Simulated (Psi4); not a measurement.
# Si2NH6Cl (SMILES N[SiH]([SiH3])Cl) at MP2/6-31G(d) (spherical functions)

What is the energy change on altering one bond length of Si2NH6Cl at MP2/6-31G* (spherical functions)? 

The calculation is run with Psi4 1.11.

### Step 1. The molecule

Si2NH6Cl has 10 atoms, charge 0, and is taken as a singlet. SMILES: `N[SiH]([SiH3])Cl`. Geometry: relaxed at PBE0-D4/def2-TZVP. This is one conformer, not always the lowest.

Bond lengths: N1–Si2 1.706 Å, Si2–Si3 2.336 Å, Si2–Cl4 2.083 Å, N1–H5 1.008 Å, N1–H6 1.008 Å, Si2–H7 1.482 Å, Si3–H8 1.486 Å, Si3–H9 1.489 Å, Si3–H10 1.488 Å. Some angles: N1–Si2–Si3 109.4°, N1–Si2–Cl4 114.5°, Si3–Si2–Cl4 106.1°, N1–Si2–H7 107.1°, Si3–Si2–H7 114.7°, Cl4–Si2–H7 105.1°, Si2–N1–H5 120.5°, Si2–N1–H6 120.3°, Si2–Si3–H8 110.2°, Si2–Si3–H9 108.8°.

### Step 2. A single-point energy at MP2/6-31G(d) (spherical functions)

File clh6nsi2.xyz:

```xyz
10
ClH6NSi2
N     -0.500400     1.640400    -0.476600
Si    -0.088700     0.024400    -0.834700
Si     0.678000    -1.030800     1.103600
Cl    -1.669600    -1.135800    -1.538400
H     -1.066800     1.857300     0.327900
H     -0.657600     2.302300    -1.220500
H      0.889100     0.060000    -1.948200
H      0.872200    -2.482600     0.855100
H     -0.336100    -0.853800     2.179500
H      1.962900    -0.432600     1.555400
```

File run_ase.py:

```python
import numpy as np
from ase.calculators.psi4 import Psi4
from ase.io import read

a = read('clh6nsi2.xyz')
calc = Psi4(atoms=a, method='mp2', basis='6-31G*', memory='2200MB', num_threads=1, charge=0, multiplicity=1, label='clh6nsi2', reference='rhf')
calc.psi4.set_options({'puream': True, 'e_convergence': 1e-09, 'd_convergence': 1e-08, 'scf_type': 'pk', 'num_frozen_docc': 16, 'mp2_type': 'conv'})
a.calc = calc

print(f'energy: {a.get_potential_energy():.6f} eV')
```

The run is started by

```
$ python run_ase.py
```

clh6nsi2.dat:

```text
[...]
  Running in c1 symmetry.
[...]
  Nuclear repulsion =  274.285791659090762
[...]
  Multiplicity = 1
[...]
  Nalpha       = 29
  Nbeta        = 29
[...]
    Number of basis functions: 80
[...]
   @RHF iter   1: -1095.22433930069428   -6.14846e-01   5.00745e-03 ADIIS/DIIS
[...]
   @RHF iter  11: -1095.32360403055168   -3.18323e-12   5.31812e-09 DIIS
[...]
    Orbital Energies [Eh]
    ---------------------
    Doubly Occupied:
       1A   -104.793218     2A    -68.807888     3A    -68.755730
       4A    -15.557971     5A    -10.535090     6A     -8.003107
       7A     -8.000767     8A     -8.000720     9A     -6.165344
      10A     -6.122917    11A     -4.271678    12A     -4.270711
      13A     -4.270265    14A     -4.228021    15A     -4.227949
      16A     -4.227696    17A     -1.158797    18A     -1.081252
      19A     -0.755556    20A     -0.693727    21A     -0.674505
      22A     -0.572697    23A     -0.527866    24A     -0.492536
      25A     -0.488082    26A     -0.479594    27A     -0.451883
      28A     -0.422523    29A     -0.396425
[...]
  @RHF Final Energy: -1095.32360403055168
   => Energetics <=
    Nuclear Repulsion Energy =            274.2857916590907621
    One-Electron Energy =               -2062.3497592965140939
    Two-Electron Energy =                 692.7403636068714832
    Total Energy =                      -1095.3236040305519055
[...]
 Multipole Moments:
 ------------------------------------------------------------------------------------
     Multipole            Electronic (a.u.)      Nuclear  (a.u.)        Total (a.u.)
 ------------------------------------------------------------------------------------
 L = 1.  Multiply by 2.5417464519 to convert [e a0] to [Debye]
 Dipole X            :         -4.8926159            5.1239089            0.2312930
 Dipole Y            :         -2.4867846            3.3380572            0.8512726
 Dipole Z            :         -4.9453121            5.2462556            0.3009435
 Magnitude           :                                                    0.9320561
[...]
	SCS-MP2 Total Energy (a.u.)        : -1095.76885290891528
	SOS-MP2 Total Energy (a.u.)        : -1095.76841095197574
	SCSN-MP2 Total Energy (a.u.)       : -1095.50659760512440
[...]
	SOS-PI-MP2 Total Energy (a.u.)     : -1095.80262686900824
[...]
	MP2 Total Energy (a.u.)            : -1095.76973682279413
[...]
```

The script printed:

```text
energy: -29817.413303 eV
```

Run time: 8.7 s. Hardware: 1 thread of Intel Xeon Platinum 8259CL at 2.50GHz (Skylake/Cascade Lake), shared host; peak memory 0.37 GiB.

### Step 3. The distorted shape

File clh6nsi2.xyz:

```xyz
10
ClH6NSi2
N     -0.597501     2.366308    -0.352349
Si    -0.185801     0.750308    -0.710449
Si     0.580899    -0.304892     1.227851
Cl    -1.766701    -0.409892    -1.414149
H     -1.163901     2.583208     0.452151
H     -0.754701     3.028208    -1.096249
H      0.791999     0.785908    -1.823949
H      0.872200    -2.482600     0.855100
H     -0.433201    -0.127892     2.303751
H      1.865799     0.293308     1.679651
```

File clh6nsi2.py:

```python
import psi4

psi4.set_memory(2200000000)
psi4.set_num_threads(1)
psi4.core.set_output_file('clh6nsi2.out', False)

with open('clh6nsi2.xyz') as f:
    atoms = ''.join(f.readlines()[2:])
mol = psi4.geometry('0 1\n' + atoms + 'symmetry c1')

options = {'basis': '6-31G*', 'reference': 'rhf', 'puream': True, 'e_convergence': 1e-09, 'd_convergence': 1e-08, 'scf_type': 'pk', 'num_frozen_docc': 16, 'mp2_type': 'conv'}
psi4.set_options(options)

e_tot = psi4.energy('mp2')
print(f'total energy {e_tot:.8f} hartree = {e_tot * 27.211386:.5f} eV')
```

The run is started by

```
$ python clh6nsi2.py
```

clh6nsi2.out:

```text
[...]
  Running in c1 symmetry.
[...]
  Nuclear repulsion =  271.850120468950649
[...]
  Multiplicity = 1
[...]
  Nalpha       = 29
  Nbeta        = 29
[...]
    Number of basis functions: 80
[...]
   @RHF iter   1: -1095.13664666503610   -7.26451e-01   5.03001e-03 ADIIS/DIIS
[...]
   @RHF iter  11: -1095.24026180882811   -2.72848e-12   4.73074e-09 DIIS
[...]
    Orbital Energies [Eh]
    ---------------------
    Doubly Occupied:
       1A   -104.797238     2A    -68.819637     3A    -68.804581
       4A    -15.566344     5A    -10.539045     6A     -8.007072
       7A     -8.004686     8A     -8.004656     9A     -6.176511
      10A     -6.163609    11A     -4.282852    12A     -4.281893
      13A     -4.281610    14A     -4.268580    15A     -4.268542
      16A     -4.268255    17A     -1.166924    18A     -1.085186
      19A     -0.756927    20A     -0.696444    21A     -0.676273
      22A     -0.579291    23A     -0.534619    24A     -0.502911
      25A     -0.490728    26A     -0.456304    27A     -0.429979
      28A     -0.415847    29A     -0.375986
[...]
  @RHF Final Energy: -1095.24026180882811
   => Energetics <=
    Nuclear Repulsion Energy =            271.8501204689506494
    One-Electron Energy =               -2056.7757029022450297
    Two-Electron Energy =                 689.6853206244663852
    Total Energy =                      -1095.2402618088281088
[...]
 Multipole Moments:
 ------------------------------------------------------------------------------------
     Multipole            Electronic (a.u.)      Nuclear  (a.u.)        Total (a.u.)
 ------------------------------------------------------------------------------------
 L = 1.  Multiply by 2.5417464519 to convert [e a0] to [Debye]
 Dipole X            :         -5.1013353            5.2107493            0.1094140
 Dipole Y            :         -1.2829516            2.6888555            1.4059040
 Dipole Z            :         -4.8265131            5.1351341            0.3086211
 Magnitude           :                                                    1.4435319
[...]
	SCS-MP2 Total Energy (a.u.)        : -1095.69416508375957
	SOS-MP2 Total Energy (a.u.)        : -1095.65941947223860
	SCSN-MP2 Total Energy (a.u.)       : -1095.42371863765902
[...]
	SOS-PI-MP2 Total Energy (a.u.)     : -1095.72927908280690
[...]
	MP2 Total Energy (a.u.)            : -1095.69379669623299
[...]
```

The script printed:

```text
total energy -1095.69379670 hartree = -29815.34684 eV
```

Run time: 8.4 s. Hardware: 1 thread of Intel Xeon Platinum 8259CL at 2.50GHz (Skylake/Cascade Lake), shared host; peak memory 0.36 GiB.

### Step 4. Outcome

At MP2/6-31G* (spherical functions), 16 core orbitals frozen:

| quantity | value |
| --- | --- |
| first shape: total energy | -1095.76974 Eh |
| first shape: HOMO energy (Hartree–Fock orbitals) | -10.79 eV |
| first shape: LUMO energy (Hartree–Fock orbitals) | 3.31 eV |
| first shape: HOMO–LUMO gap (Hartree–Fock orbitals) | 14.10 eV |
| first shape: correlation energy (16 core orbitals frozen) | -446.1 mEh |
| distorted shape: total energy | -1095.69380 Eh |
| distorted shape: HOMO energy (Hartree–Fock orbitals) | -10.23 eV |
| distorted shape: LUMO energy (Hartree–Fock orbitals) | 1.77 eV |
| distorted shape: HOMO–LUMO gap (Hartree–Fock orbitals) | 12.00 eV |
| distorted shape: correlation energy (16 core orbitals frozen) | -453.5 mEh |
| energy change with the Si3–H8 bond stretched from 1.486 to 2.228 Å | 2.066 eV |

With the Si3–H8 bond stretched from 1.486 to 2.228 Å the energy rises by 2.07 eV (199 kJ/mol). The first shape isn't relaxed at this level, so the change isn't measured from a minimum.
